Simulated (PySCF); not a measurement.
# C6H9F: a tour of settings, part 2 of 2

PySCF 2.14.0. Atoms count from 0. The steps go on from the part before.

**5. Nuclear shieldings: B97-D/pcSseg-1**

The job: settings as JSON, then the geometry in Å.

```
{"job": {"kind": "nmr", "xc": "B97-D", "basis": "pcSseg-1", "pop": false, "scf": {"aux": "def2-universal-jkfit", "guess": "sap"}}, "charge": 0, "multiplicity": 1}
C     -0.597084     2.109189     0.492836
C     -0.229149     0.889382     0.199976
C      0.690638    -0.034281    -0.468574
C      2.093523    -0.247978     0.047704
C     -0.501137    -0.550242     0.329803
C     -1.686341    -1.150754    -0.377942
F     -1.483410    -2.493085    -0.616764
H     -1.471620     2.310037     1.091203
H     -0.037932     2.965344     0.151679
H      0.609978    -0.106221    -1.548809
H      2.446810    -1.242330    -0.219804
H      2.770397     0.486842    -0.384302
H      2.122039    -0.147340     1.130240
H     -0.286938    -1.020087     1.283719
H     -1.851410    -0.678455    -1.351950
H     -2.595963    -1.081077     0.229575
```

With the program's defaults for keys left out, this is: GIAO B97-D/pcSseg-1 NMR shielding, non-relativistic, gas phase.

What it wrote:

```text
final grid: 127200 points
cycle   1  E = -283.1239549610  dE =  4.222e+01  |g| = 1.011e+01  |ddm| = 4.356e+01
cycle   2  E = -215.6434109074  dE =  6.748e+01  |g| = 1.731e+01  |ddm| = 5.289e+01
cycle   3  E = -286.2906103235  dE = -7.065e+01  |g| = 9.061e+00  |ddm| = 3.822e+01
cycle   4  E = -313.1903283044  dE = -2.690e+01  |g| = 7.134e+00  |ddm| = 1.747e+01
cycle   5  E = -320.1985928201  dE = -7.008e+00  |g| = 5.296e+00  |ddm| = 1.669e+01
cycle   6  E = -319.5834299777  dE =  6.152e-01  |g| = 5.250e+00  |ddm| = 1.986e+01
cycle   7  E = -333.4031961053  dE = -1.382e+01  |g| = 7.672e-01  |ddm| = 1.597e+01
cycle   8  E = -333.3983822930  dE =  4.814e-03  |g| = 8.059e-01  |ddm| = 2.001e+00
cycle   9  E = -333.5538746532  dE = -1.555e-01  |g| = 1.376e-01  |ddm| = 9.661e-01
cycle  10  E = -333.5575820734  dE = -3.707e-03  |g| = 8.297e-02  |ddm| = 2.092e-01
cycle  11  E = -333.5590036949  dE = -1.422e-03  |g| = 3.171e-02  |ddm| = 9.212e-02
cycle  12  E = -333.5592459039  dE = -2.422e-04  |g| = 1.485e-02  |ddm| = 4.443e-02
cycle  13  E = -333.5592857586  dE = -3.985e-05  |g| = 5.995e-03  |ddm| = 2.003e-02
cycle  14  E = -333.5592935166  dE = -7.758e-06  |g| = 2.722e-03  |ddm| = 6.808e-03
cycle  15  E = -333.5592953286  dE = -1.812e-06  |g| = 6.232e-04  |ddm| = 2.682e-03
cycle  16  E = -333.5592954227  dE = -9.413e-08  |g| = 9.956e-05  |ddm| = 7.641e-04
cycle  17  E = -333.5592954249  dE = -2.170e-09  |g| = 3.589e-05  |ddm| = 1.738e-04
cycle  18  E = -333.5592954251  dE = -2.080e-10  |g| = 2.179e-05  |ddm| = 6.669e-05
converged SCF energy = -333.5592954251

GIAO shielding tensors (ppm)
atom      isotropic    diamagn.    paramagn.     s11        s22        s33       span
  0 C       76.156     256.179    -180.024    -20.361     84.960    163.868    184.230
  1 C       40.347     264.712    -224.365    -50.830     -9.434    181.305    232.136
  2 C      158.150     251.080     -92.931    127.147    147.296    200.007     72.860
  3 C      160.894     244.844     -83.949    148.093    151.474    183.116     35.024
  4 C      153.051     251.535     -98.484    124.000    135.153    200.002     76.003
  5 C       90.391     240.557    -150.166     51.729     78.463    140.982     89.253
  6 F      397.466     471.198     -73.733    360.528    392.958    438.912     78.384
  7 H       26.183      31.073      -4.890     23.840     24.354     30.354      6.514
  8 H       26.131      31.036      -4.905     23.774     24.346     30.272      6.497
  9 H       30.365      32.677      -2.312     24.941     28.813     37.341     12.400
 10 H       30.046      29.038       1.008     25.650     28.156     36.331     10.681
 11 H       30.161      28.810       1.352     25.685     27.954     36.845     11.160
 12 H       31.315      30.212       1.103     27.568     29.364     37.012      9.444
 13 H       30.361      32.636      -2.275     25.293     29.322     36.467     11.174
 14 H       27.729      29.500      -1.771     23.132     29.383     30.672      7.540
 15 H       26.529      28.283      -1.754     21.166     28.198     30.224      9.058
```

Run time: 34 s. Hardware: 1 thread of Arm Neoverse V1, shared host; peak memory 0.77 GiB.

This run: δ C1 141.4, C0 105.6, C5 91.4, C4 28.7, H8 5.72, H7 5.67 ppm.

**6. Shielding tensors: PBE0/MINI**

Settings changed since step 5:

```diff
@@ -1,2 +1,2 @@
-{"job": {"kind": "nmr", "xc": "B97-D", "basis": "pcSseg-1", "pop": false, "scf": {"aux": "def2-universal-jkfit", "guess": "sap"}}, "charge": 0, "multiplicity": 1}
+{"job": {"kind": "nmr", "xc": "PBE0", "basis": "MINI", "pop": true, "scf": {"damp": 0.3}}, "charge": 0, "multiplicity": 1}
 C     -0.597084     2.109189     0.492836
```

Level: GIAO PBE0/MINI NMR shielding, non-relativistic, gas phase.

What it wrote:

```text
damping 0.30 in the first 6 cycles
final grid: 127200 points
cycle   1  E = -330.7907141032  dE =  1.272e+00  |g| = 3.293e-01  |ddm| = 5.999e+00
cycle   2  E = -330.8301597967  dE = -3.945e-02  |g| = 1.246e-01  |ddm| = 7.582e-01
cycle   3  E = -330.8337759655  dE = -3.616e-03  |g| = 6.526e-02  |ddm| = 2.791e-01
cycle   4  E = -330.8345439033  dE = -7.679e-04  |g| = 4.599e-02  |ddm| = 1.662e-01
cycle   5  E = -330.8348325385  dE = -2.886e-04  |g| = 3.491e-02  |ddm| = 1.191e-01
cycle   6  E = -330.8342755513  dE =  5.570e-04  |g| = 5.415e-02  |ddm| = 1.310e-01
cycle   7  E = -330.8329302415  dE =  1.345e-03  |g| = 8.391e-02  |ddm| = 2.024e-01
cycle   8  E = -330.8352326948  dE = -2.302e-03  |g| = 1.230e-03  |ddm| = 1.230e-01
cycle   9  E = -330.8352331809  dE = -4.861e-07  |g| = 6.406e-05  |ddm| = 2.065e-03
cycle  10  E = -330.8352331818  dE = -9.638e-10  |g| = 3.538e-05  |ddm| = 1.624e-04
cycle  11  E = -330.8352331822  dE = -4.021e-10  |g| = 2.159e-06  |ddm| = 6.007e-05
converged SCF energy = -330.8352331822

GIAO shielding tensors (ppm)
atom      isotropic    diamagn.    paramagn.     s11        s22        s33       span
  0 C      121.714     248.281    -126.567     48.926    110.411    205.804    156.878
  1 C      116.943     249.277    -132.335     48.712     58.282    243.835    195.123
  2 C      210.475     236.239     -25.763    177.212    196.996    257.218     80.006
  3 C      201.688     238.201     -36.513    193.903    196.736    214.426     20.523
  4 C      211.727     236.732     -25.005    180.239    192.170    262.773     82.533
  5 C      156.099     238.024     -81.925    133.225    144.121    190.951     57.726
  6 F      479.342     455.348      23.994    366.898    505.036    566.092    199.194
  7 H       24.480      27.005      -2.524     21.464     22.503     29.474      8.010
  8 H       24.449      27.026      -2.577     21.381     22.440     29.528      8.147
  9 H       29.000      26.424       2.575     21.843     26.985     38.172     16.329
 10 H       28.970      26.279       2.692     22.838     26.323     37.750     14.913
 11 H       29.036      26.885       2.152     22.947     25.819     38.343     15.397
 12 H       30.076      25.504       4.572     24.079     28.018     38.132     14.053
 13 H       28.942      26.356       2.586     21.640     27.274     37.913     16.273
 14 H       27.484      24.963       2.521     21.704     27.493     33.257     11.553
 15 H       26.384      25.958       0.426     20.013     25.807     33.331     13.318
```

It took 5.1 s on 1 thread of Arm Neoverse V1, shared host; peak memory 0.64 GiB.

Key values: δ C1 109.8, C0 105.0, C5 70.6, C3 25.0, H8 6.27, H7 6.24 ppm.

**7. Comparing the runs: NMR shifts**

Shifts (ppm) of some atoms, chosen among heavy atoms and hydrogens apart, with basis size and wall time:

| run | C1 | C5 | C4 | C2 | H15 | H14 | F6 | functions | time |
| --- | --- | --- | --- | --- | --- | --- | --- | --- | --- |
| PBE0/6-311+G(2d,p) | 145.0 | 87.6 | 28.1 | 22.4 | 5.09 | 3.96 | -242.7 | 243 | 41 s |
| B97-D/pcSseg-1 | 141.4 | 91.4 | 28.7 | 23.6 | 5.32 | 4.12 | -249.5 | 164 | 34 s |
| PBE0/MINI | 109.8 | 70.6 | 15.0 | 16.3 | 4.34 | 3.24 | -240.4 | 44 | 5.1 s |

**8. Summary of results**

This closing draws on all 2 parts.

```
                                                                   quantity                                            value
                                ¹³C shifts against TMS (PBE0/6-311+G(2d,p))         145.0, 108.4, 87.6, 28.1, 22.4, 18.3 ppm
¹H shifts against TMS (PBE0/6-311+G(2d,p), means over atoms taken as alike)     5.74, 5.67, 5.09, 3.96, 1.62, 1.57, 1.24 ppm
                              ¹⁹F shifts against CFCl3 (PBE0/6-311+G(2d,p))                                       -242.7 ppm
 potential on the surface of density 0.002 e/bohr³, 1st and 99th percentile                               -1.11 V and 0.87 V
                                            lowest singlet (PBE0/def2-SVPD)                      6.42 eV (193 nm), f = 0.003
                                   brightest single state of those computed                      state 3, 7.27 eV, f = 0.394
                             range of the shift of F6 (minimal bases aside)                             -249.5 to -242.7 ppm
                                              property runs in this session  5, of which 0 failed and 2 gave unsound results
```

Single values in the summary come from the first sound run of each kind (PBE0/6-311+G(2d,p); PBE0/def2-SVPD), which need not be the best level. At PBE0/6-311+G(2d,p): The widest tensor belongs to C1: span 240 ppm, with a paramagnetic part of -216 ppm. The lowest singlet, at 6.42 eV, is HOMO−1→LUMO 0.92 and is weak; of the 6 states computed, the strongest absorption comes from state 3 at 7.27 eV. Leaving out the minimal-basis runs, which are unusable for shieldings: Across the 2 runs the shift of F6 moves most, between -249.5 (B97-D/pcSseg-1) and -242.7 ppm (PBE0/6-311+G(2d,p)).
